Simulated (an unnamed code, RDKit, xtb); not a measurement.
**C6H10O: ranking a sample of isomers**

A sample of isomers of C6H10O is drawn. Aim: find which of them has the lowest free energy at 298.15 K, then its properties. The sample is small against all isomers, and the most stable one of this formula need not be in it.

Plan: many cheap relaxations first (GFN2-xTB), then density-functional screening, relaxation at PBE0-D3(BJ)/def2-SVP, vibrations (at GFN2-xTB) and a final energy. The numbers are computed, not measured.

### 1 Candidates

Isomers were taken from a list of plausible structures; this is a sample, not all of them. That gives 14 candidates, of which 1 could not be built in three dimensions.

| label | SMILES | spin |
| --- | --- | --- |
| c041 | C=CC1(OC)CC1 | singlet |
| c045 | CC/C=C\CC=O | singlet |
| c095 | C=C[C@@H]1O[C@H]1CC | singlet |
| c227 | C[C@@H]1C[C@H]1[C@H]1CO1 | singlet |
| c245 | O=C1CCCCC1 | singlet |
| c363 | OCC=C1CCC1 | singlet |
| c451 | CC1=C(C)OCC1 | singlet |
| c499 | CC1=CC[C@]1(C)O | singlet |
| c532 | OC[C@@]12CC[C@@H]1C2 | singlet |
| c600 | COC[C@@H]1[C@H]2C[C@@H]12 | singlet |
| c639 | OCCC1=CCC1 | singlet |
| c860 | COC=C1CCC1 | singlet |
| c926 | CCC1=C(C)CO1 | singlet |

Candidates are built by distance geometry, with a force field where one applies, in up to four conformers (letters a to d).

### 2 Search with GFN2-xTB

All 29 starts are relaxed the same way. One of them, c363a (taken from a list of plausible isomers, embedded by distance geometry and MMFF94), in full:

Contents of start.xyz:

```xyz
17
c363a
C      1.074952    -0.515411    -2.212733
C      1.413928    -0.926037    -0.845268
C      0.557982    -1.009469     0.179408
C     -0.872963    -0.652174     0.409928
C     -0.486771    -0.577679     1.896539
C      0.763243    -1.449617     1.660012
O      1.825478     0.663023    -2.537796
H      1.666597     1.277470    -1.776383
H      0.029960    -0.245255    -2.342988
H      1.301107    -1.257455    -2.958116
H      2.426185    -1.293416    -0.735224
H     -1.585330    -1.426290     0.167820
H     -1.210876     0.318730     0.007679
H     -0.232523     0.388546     2.223753
H     -1.219551    -1.088533     2.590325
H      1.693016    -1.102570     2.180866
H      0.650183    -2.481686     1.804614
```

On the command line:

```console
xtb start.xyz --gfn 2 --opt
```

Log, shortened:

```text
* xtb version 6.7.1
[...]
          :  # basis functions                  38          :
[...]
          :  # electrons                        40          :
[...]
          :  Hamiltonian                  GFN2-xTB          :
[...]
          :  net charge                          0          :
          :  unpaired electrons                  0          :
[...]
   *** convergence criteria satisfied after 10 iterations ***
[...]
   *** GEOMETRY OPTIMIZATION CONVERGED AFTER 22 ITERATIONS ***
[...]
   *** convergence criteria satisfied after 3 iterations ***
[...]
         ::                     SUMMARY                     ::
         :::::::::::::::::::::::::::::::::::::::::::::::::::::
         :: total energy             -21.962460765900 Eh    ::
         :: gradient norm              0.000342782437 Eh/a0 ::
         :: HOMO-LUMO gap              5.056792402990 eV    ::
         ::.................................................::
         :: SCC energy               -22.262779022317 Eh    ::
         :: -> isotropic ES            0.026474237936 Eh    ::
         :: -> anisotropic ES          0.003505333674 Eh    ::
         :: -> anisotropic XC          0.008654882648 Eh    ::
         :: -> dispersion             -0.010014029619 Eh    ::
         :: repulsion energy           0.300318256418 Eh    ::
         :: add. restraining           0.000000000000 Eh    ::
         :: total charge               0.000000000000 e     ::
         :::::::::::::::::::::::::::::::::::::::::::::::::::::
[...]
        20        2.0000           -0.3892087             -10.5909 (HOMO)
        21                         -0.2033750              -5.5341 (LUMO)
[...]
     #   Z          covCN         q      C6AA      α(0)
     1   6          3.678     0.082    19.425     6.314
     2   6          2.885    -0.079    29.984     8.977
     3   6          3.177     0.006    27.477     8.559
     4   6          3.972    -0.064    21.651     6.611
     5   6          4.036    -0.056    21.493     6.585
     6   6          3.972    -0.065    21.675     6.615
     7   8          1.655    -0.441    21.670     6.284
     8   1          0.805     0.284     0.771     1.379
     9   1          0.923     0.020     2.732     2.585
    10   1          0.924     0.051     2.313     2.378
    11   1          0.925     0.041     2.429     2.437
    12   1          0.925     0.039     2.465     2.455
    13   1          0.925     0.038     2.473     2.459
    14   1          0.925     0.031     2.565     2.505
[...]
     #   Z sym  total        # sym  WBO       # sym  WBO       # sym  WBO
 ---------------------------------------------------------------------------
     1   6      3.956 --     2      1.007     7      0.987     9      0.969
                            10      0.962
     2   6      3.986 --     3      1.897     1      1.007    11      0.961
     3   6      3.982 --     2      1.897     6      1.009     4      1.008
     4   6      3.994 --     3      1.008     5      1.004    12      0.968
                            13      0.968
     5   6      3.993 --     6      1.005     4      1.004    15      0.984
                            14      0.984
     6   6      3.994 --     3      1.009     5      1.005    17      0.968
                            16      0.967
     7   8      1.959 --     1      0.987     8      0.906
     8   1      0.919 --     7      0.906
     9   1      1.000 --     1      0.969
[...]
molecular dipole:
                 x           y           z       tot (Debye)
 q only:       -0.334       0.011       0.665
   full:       -0.436       0.083       0.858       2.457
molecular quadrupole (traceless):
[...]
          | TOTAL ENERGY              -21.962460765900 Eh   |
          | GRADIENT NORM               0.000342782437 Eh/α |
          | HOMO-LUMO GAP               5.056792402990 eV   |
           -------------------------------------------------
[...]
```

### 3 The minima found

29 of the 29 relaxations converged; 1 ended on a minimum already found. 28 distinct structures remain, the lowest 22 here:

| label | start | SMILES after | spin | energy (kcal/mol) |
| --- | --- | --- | --- | --- |
| c245a | drawn | O=C1CCCCC1 | singlet | 0.0 |
| c451a | drawn | CC1=C(C)OCC1 | singlet | 6.8 |
| c860b | drawn | COC=C1CCC1 | singlet | 31.1 |
| c860a | drawn | COC=C1CCC1 | singlet | 31.9 |
| c227b | drawn | C[C@@H]1C[C@H]1[C@H]1CO1 | singlet | 31.9 |
| c926a | drawn | CCC1=C(C)CO1 | singlet | 31.9 |
| c499a | drawn | CC1=CC[C@]1(C)O | singlet | 32.3 |
| c363a | drawn | OCC=C1CCC1 | singlet | 33.0 |
| c363b | drawn | OCC=C1CCC1 | singlet | 33.3 |
| c532a | drawn | OC[C@@]12CC[C@@H]1C2 | singlet | 33.7 |
| c532b | drawn | OC[C@@]12CC[C@@H]1C2 | singlet | 33.9 |
| c045a | drawn | CC/C=C\CC=O | singlet | 35.3 |
| c045b | drawn | CC/C=C\CC=O | singlet | 35.3 |
| c532c | drawn | OC[C@@]12CC[C@@H]1C2 | singlet | 35.4 |
| c095a | drawn | C=C[C@@H]1O[C@H]1CC | singlet | 35.8 |
| c095b | drawn | C=C[C@@H]1O[C@H]1CC | singlet | 36.1 |
| c045c | drawn | CC/C=C\CC=O | singlet | 36.2 |
| c045d | drawn | CC/C=C\CC=O | singlet | 36.2 |
| c095c | drawn | C=C[C@@H]1O[C@H]1CC | singlet | 36.5 |
| c095d | drawn | C=C[C@@H]1O[C@H]1CC | singlet | 36.8 |
| c639a | drawn | OCCC1=CCC1 | singlet | 38.1 |
| c639d | drawn | OCCC1=CCC1 | singlet | 38.8 |

### 4 Screening with a density functional

A choice of the minima (the low ones first, few conformers of a pattern, up to a cap) and the lowest that fell apart get a single point at r2SCAN-D4/def2-SVP on the tight-binding geometry, and one at HF/STO-3G for comparison. The lowest singlets are also tried as triplets at the same geometry (label ending in t). The first, c245a:

Contents of input.yaml:

```yaml
crystal:
  periodic: [false, false, false]
  atoms:
    - {symbol: C, position_ang: [-0.109611, -0.719074, -0.982466]}
    - {symbol: C, position_ang: [-1.257326, -0.598373, -0.007650]}
    - {symbol: C, position_ang: [-0.955931, 0.439187, 1.068689]}
    - {symbol: C, position_ang: [0.256274, 0.034250, 1.916826]}
    - {symbol: C, position_ang: [1.263658, -0.794280, 1.109563]}
    - {symbol: C, position_ang: [1.238773, -0.421103, -0.369226]}
    - {symbol: O, position_ang: [-0.255105, -1.026552, -2.138743]}
    - {symbol: H, position_ang: [-1.403813, -1.580687, 0.450629]}
    - {symbol: H, position_ang: [-2.168992, -0.354708, -0.555463]}
    - {symbol: H, position_ang: [-1.828765, 0.570162, 1.710094]}
    - {symbol: H, position_ang: [-0.765470, 1.397512, 0.581359]}
    - {symbol: H, position_ang: [0.737595, 0.935522, 2.300252]}
    - {symbol: H, position_ang: [-0.071750, -0.548814, 2.779015]}
    - {symbol: H, position_ang: [2.268085, -0.648514, 1.510021]}
    - {symbol: H, position_ang: [1.029616, -1.856843, 1.201706]}
    - {symbol: H, position_ang: [1.424121, 0.650168, -0.488178]}
    - {symbol: H, position_ang: [2.011580, -0.950863, -0.928598]}
basis:
  gaussian:
    orbitals: def2-SVP
total_charge: 0
hamiltonian:
  xc: r2scan
  dispersion: d4
scf:
  lower_state_search: "off"
```

On the command line:

```console
dft run input.yaml --threads 4 --pin off --max-ram 7830MiB --events-out events.jsonl --progress --plain --runs-dir runs
```

Log, shortened:

```text
Warning: RAYON_NUM_THREADS=4 ignored (pool sized by the plan → 4); use --threads N
Functional definition: r2SCAN
  name "r2SCAN"
[...]
1671 factors; their error is unknown
[...]
mean field -8421.17454429 eV, -309.4724564254 hartree, gradient 4.9e-6 eV, S^2 0.000000; 0 other end points of the search recorded, 0 dependent functions left out
reference -8421.17455481 eV, -309.4724568122 hartree; 27, 27 occupied and 121, 121 virtual orbitals, 1671 factors
Total energy: -8421.27948568 eV, -309.4763129506 hartree
Checks for a lower state left out: stability, starts, cluster_reference, orbital_swaps, neighbouring_geometries, increment
```

It took 1.7 s on 4 threads of Arm Neoverse V1, shared host; peak memory 0.2 GiB.

Relative energies in kcal/mol, each column from its lowest structure that stays in one piece:

| label | SMILES | spin | GFN2-xTB | HF/STO-3G | r2SCAN-D4/def2-SVP |
| --- | --- | --- | --- | --- | --- |
| c245a | O=C1CCCCC1 | singlet | 0.0 | 0.0 | 0.0 |
| c451a | CC1=C(C)OCC1 | singlet | 6.8 | 8.4 | 15.2 |
| c860b | COC=C1CCC1 | singlet | 31.1 | 46.5 | 49.1 |
| c860a | COC=C1CCC1 | singlet | 31.9 | 45.5 | 49.2 |
| c245at | O=C1CCCCC1 | triplet | – | – | 83.5 |
| c451at | CC1=C(C)OCC1 | triplet | – | – | 105.8 |
| c860bt | COC=C1CCC1 | triplet | – | – | 138.6 |

### 5 Relaxing the best candidates

3 candidates are relaxed at PBE0-D3(BJ)/def2-SVP (chosen among the lowest in one piece). The first, c245a:

Contents of input.yaml:

```yaml
crystal:
  periodic: [false, false, false]
  atoms:
    - symbol: C
      position_ang: [-0.109611, -0.719074, -0.982466]
    - symbol: C
      position_ang: [-1.257326, -0.598373, -0.007650]
    - symbol: C
      position_ang: [-0.955931, 0.439187, 1.068689]
    - symbol: C
      position_ang: [0.256274, 0.034250, 1.916826]
    - symbol: C
      position_ang: [1.263658, -0.794280, 1.109563]
    - symbol: C
      position_ang: [1.238773, -0.421103, -0.369226]
    - symbol: O
      position_ang: [-0.255105, -1.026552, -2.138743]
    - symbol: H
      position_ang: [-1.403813, -1.580687, 0.450629]
    - symbol: H
      position_ang: [-2.168992, -0.354708, -0.555463]
    - symbol: H
      position_ang: [-1.828765, 0.570162, 1.710094]
    - symbol: H
      position_ang: [-0.765470, 1.397512, 0.581359]
    - symbol: H
      position_ang: [0.737595, 0.935522, 2.300252]
    - symbol: H
      position_ang: [-0.071750, -0.548814, 2.779015]
    - symbol: H
      position_ang: [2.268085, -0.648514, 1.510021]
    - symbol: H
      position_ang: [1.029616, -1.856843, 1.201706]
    - symbol: H
      position_ang: [1.424121, 0.650168, -0.488178]
    - symbol: H
      position_ang: [2.011580, -0.950863, -0.928598]
basis:
  gaussian: {orbitals: def2-SVP}
hamiltonian: {xc: pbe0, dispersion: d3bj}
scf: {lower_state_search: "off"}
relax: {f_tol: 0.006}
```

On the command line:

```console
dft run input.yaml --threads 4 --pin off --max-ram 7830MiB --events-out events.jsonl --progress --plain --runs-dir runs
```

Log, shortened:

```text
Warning: RAYON_NUM_THREADS=4 ignored (pool sized by the plan → 4); use --threads N
[...]
Functional definition: PBE0
  name "PBE0"
[...]
1697 factors; integrals over basis functions are off by at most 3.2e-4 eV
[...]
mean field -8416.46769419 eV, -309.2994828748 hartree, gradient 8.0e-6 eV, S^2 0.000000; 0 other end points of the search recorded, 0 dependent functions left out
[...]
reference -8416.46772092 eV, -309.2994838570 hartree; 27, 27 occupied and 121, 121 virtual orbitals, 1697 factors
relax step   1: F+E_penalty+E_count = -8416.83137904 eV  Δ(F+E_penalty+E_count) = +0.000e0 eV  max|allowed force component| = 5.124e-1 eV/Å  Δτ_max = 0.0000 Å  (15 SCF iters, accepted)
[...]
relax step   4: F+E_penalty+E_count = -8416.86574382 eV  Δ(F+E_penalty+E_count) = -2.686e-5 eV  max|allowed force component| = 8.369e-2 eV/Å  Δτ_max = 0.0081 Å  (15 SCF iters, accepted)
[...]
Atom 8 at    -2.172150    -0.337348    -0.596799 Å, force     0.000342    -0.000120     0.000401 eV/Å
Atom 9 at    -1.850485     0.561769     1.732509 Å, force    -0.000189    -0.000772     0.000076 eV/Å
Atom 10 at    -0.800475     1.411353     0.611268 Å, force    -0.000193     0.000620    -0.000062 eV/Å
Atom 11 at     0.728684     0.948070     2.316509 Å, force     0.000099    -0.000445     0.000432 eV/Å
Atom 12 at    -0.056345    -0.548902     2.798869 Å, force     0.000359     0.000900     0.000186 eV/Å
Atom 13 at     2.293151    -0.634032     1.520268 Å, force    -0.000106     0.000566    -0.000286 eV/Å
Atom 14 at     1.069025    -1.857110     1.225531 Å, force    -0.000269    -0.000751    -0.000034 eV/Å
Atom 15 at     1.457266     0.635989    -0.523351 Å, force     0.000303     0.000034    -0.000064 eV/Å
Atom 16 at     2.007071    -0.985966    -0.955808 Å, force    -0.000185    -0.000148     0.000308 eV/Å
Dipole moment:     0.076442     0.159705     0.606732 e Å
Checks for a lower state left out: stability, starts, cluster_reference, orbital_swaps, neighbouring_geometries, increment
```

It took 12 s on 4 threads of Arm Neoverse V1, shared host; peak memory 0.39 GiB.

Energy change by step (eV): 0.0000, -0.0314, -0.0343, -0.0344, -0.0346.

After the run. Some bond lengths: C1–C2 1.517 Å, C2–C3 1.525 Å, C3–C4 1.537 Å, C4–C5 1.537 Å, C1–C6 1.517 Å, C5–C6 1.525 Å, C1–O7 1.206 Å, C2–H8 1.106 Å, C2–H9 1.100 Å, C3–H10 1.101 Å, C3–H11 1.103 Å, C4–H12 1.102 Å, C4–H13 1.102 Å, C5–H14 1.101 Å, C5–H15 1.103 Å, C6–H16 1.106 Å. Some angles: C1–C2–C3 111.6°, C2–C1–C6 114.5°, C2–C1–O7 122.7°, C6–C1–O7 122.7°, C2–C3–C4 112.3°, C3–C4–C5 112.6°, C4–C5–C6 112.3°, C1–C6–C5 111.6°, C1–C2–H8 106.9°, C1–C2–H9 108.2°.

### 6 The relaxed candidates

| label | spin | r2SCAN-D4/def2-SVP (kcal/mol) | PBE0-D3(BJ)/def2-SVP, relaxed (kcal/mol) | time |
| --- | --- | --- | --- | --- |
| c245a | singlet | 0.0 | 0.0 | 12 s |
| c451a | singlet | 15.2 | 15.5 | 11 s |
| c860b | singlet | 49.1 | 48.3 | 11 s |

c245a: Some bond lengths: C1–C2 1.517 Å, C2–C3 1.525 Å, C3–C4 1.537 Å, C4–C5 1.537 Å, C1–C6 1.517 Å, C5–C6 1.525 Å, C1–O7 1.206 Å, C2–H8 1.106 Å, C2–H9 1.100 Å, C3–H10 1.101 Å, C3–H11 1.103 Å, C4–H12 1.102 Å, C4–H13 1.102 Å, C5–H14 1.101 Å, C5–H15 1.103 Å, C6–H16 1.106 Å. Some angles: C1–C2–C3 111.6°, C2–C1–C6 114.5°, C2–C1–O7 122.7°, C6–C1–O7 122.7°, C2–C3–C4 112.3°, C3–C4–C5 112.6°, C4–C5–C6 112.3°, C1–C6–C5 111.6°, C1–C2–H8 106.9°, C1–C2–H9 108.2°.

c451a: Some bond lengths: C1–C2 1.487 Å, C2–C3 1.343 Å, C3–C4 1.483 Å, C2–C6 1.507 Å, C5–C6 1.538 Å, C3–O7 1.362 Å, C5–O7 1.427 Å, C1–H8 1.104 Å, C1–H9 1.104 Å, C1–H10 1.099 Å, C4–H11 1.102 Å, C4–H12 1.102 Å, C4–H13 1.097 Å, C5–H14 1.102 Å, C5–H15 1.102 Å, C6–H16 1.105 Å. Some angles: C1–C2–C3 129.1°, C1–C2–C6 122.8°, C3–C2–C6 108.2°, C2–C3–C4 131.4°, C2–C3–O7 114.5°, C4–C3–O7 114.2°, C2–C6–C5 102.1°, C6–C5–O7 107.0°, C3–O7–C5 108.2°, C2–C1–H8 111.5°.

c860b: Some bond lengths: C2–C3 1.338 Å, C3–C4 1.522 Å, C4–C5 1.548 Å, C3–C6 1.517 Å, C5–C6 1.549 Å, C1–O7 1.401 Å, C2–O7 1.347 Å, C1–H8 1.098 Å, C1–H9 1.103 Å, C1–H10 1.103 Å, C2–H11 1.095 Å, C4–H12 1.102 Å, C4–H13 1.102 Å, C5–H14 1.099 Å, C5–H15 1.099 Å, C6–H16 1.103 Å. Some angles: C2–C3–C4 138.8°, C2–C3–C6 128.7°, C4–C3–C6 92.4°, C3–C2–O7 130.6°, C3–C4–C5 88.6°, C4–C5–C6 90.2°, C3–C6–C5 88.7°, C1–O7–C2 118.0°, C3–C2–H11 119.3°, O7–C2–H11 110.1°.

### 7 Vibrations and thermal terms

The lowest few in one piece go on as finalists. In this search the thermal terms come from GFN2-xTB at its own nearest minimum. The first, c245a:

Contents of start.xyz:

```xyz
17
c245a
C     -0.109073    -0.719108    -0.981246
C     -1.271205    -0.583116    -0.016243
C     -0.971343     0.429459     1.083811
C      0.256788     0.035389     1.918885
C      1.280803    -0.780399     1.114151
C      1.251569    -0.440373    -0.372195
O     -0.255287    -1.024383    -2.139265
H     -1.445055    -1.584303     0.420935
H     -2.172150    -0.337348    -0.596799
H     -1.850485     0.561769     1.732509
H     -0.800475     1.411353     0.611268
H      0.728684     0.948070     2.316509
H     -0.056345    -0.548902     2.798869
H      2.293151    -0.634032     1.520268
H      1.069025    -1.857110     1.225531
H      1.457266     0.635989    -0.523351
H      2.007071    -0.985966    -0.955808
```

On the command line:

```console
xtb start.xyz --gfn 2 --ohess tight
```

Log, shortened:

```text
* xtb version 6.7.1
[...]
          :  # basis functions                  38          :
[...]
          :  # electrons                        40          :
[...]
          :  Hamiltonian                  GFN2-xTB          :
[...]
          :  net charge                          0          :
          :  unpaired electrons                  0          :
[...]
   *** convergence criteria satisfied after 11 iterations ***
[...]
   *** GEOMETRY OPTIMIZATION CONVERGED AFTER 6 ITERATIONS ***
[...]
   *** convergence criteria satisfied after 3 iterations ***
[...]
         ::                     SUMMARY                     ::
         :::::::::::::::::::::::::::::::::::::::::::::::::::::
         :: total energy             -22.015012171171 Eh    ::
         :: gradient norm              0.000136337969 Eh/a0 ::
         :: HOMO-LUMO gap              3.900248432338 eV    ::
         ::.................................................::
         :: SCC energy               -22.303092413056 Eh    ::
         :: -> isotropic ES            0.028051061850 Eh    ::
         :: -> anisotropic ES          0.002615856192 Eh    ::
         :: -> anisotropic XC          0.009396989365 Eh    ::
         :: -> dispersion             -0.011121415616 Eh    ::
         :: repulsion energy           0.288080241885 Eh    ::
         :: add. restraining           0.000000000000 Eh    ::
         :: total charge               0.000000000000 e     ::
         :::::::::::::::::::::::::::::::::::::::::::::::::::::
[...]
        20        2.0000           -0.3882112             -10.5638 (HOMO)
        21                         -0.2448797              -6.6635 (LUMO)
[...]
molecular dipole:
                 x           y           z       tot (Debye)
 q only:        0.146       0.305       1.160
   full:        0.165       0.345       1.313       3.477
molecular quadrupole (traceless):
[...]
          | TOTAL ENERGY              -22.015012171171 Eh   |
          | TOTAL ENTHALPY            -21.859027984799 Eh   |
          | TOTAL FREE ENERGY         -21.896637083653 Eh   |
          | GRADIENT NORM               0.000136349063 Eh/α |
[...]
```

### 8 Zero-point energy and free-energy terms

As xtb prints them, at 298.15 K, with its own treatment of low modes:

| label | SMILES | spin | lowest mode (cm⁻¹) | zero-point (kcal/mol) | G − E (kcal/mol) |
| --- | --- | --- | --- | --- | --- |
| c245a | O=C1CCCCC1 | singlet | 60 | 93.1 | 74.3 |
| c451a | CC1=C(C)OCC1 | singlet | 46 | 91.1 | 70.7 |
| c860b | COC=C1CCC1 | singlet | 61 | 91.2 | 71.0 |

(Continued in part 2 of 2.)
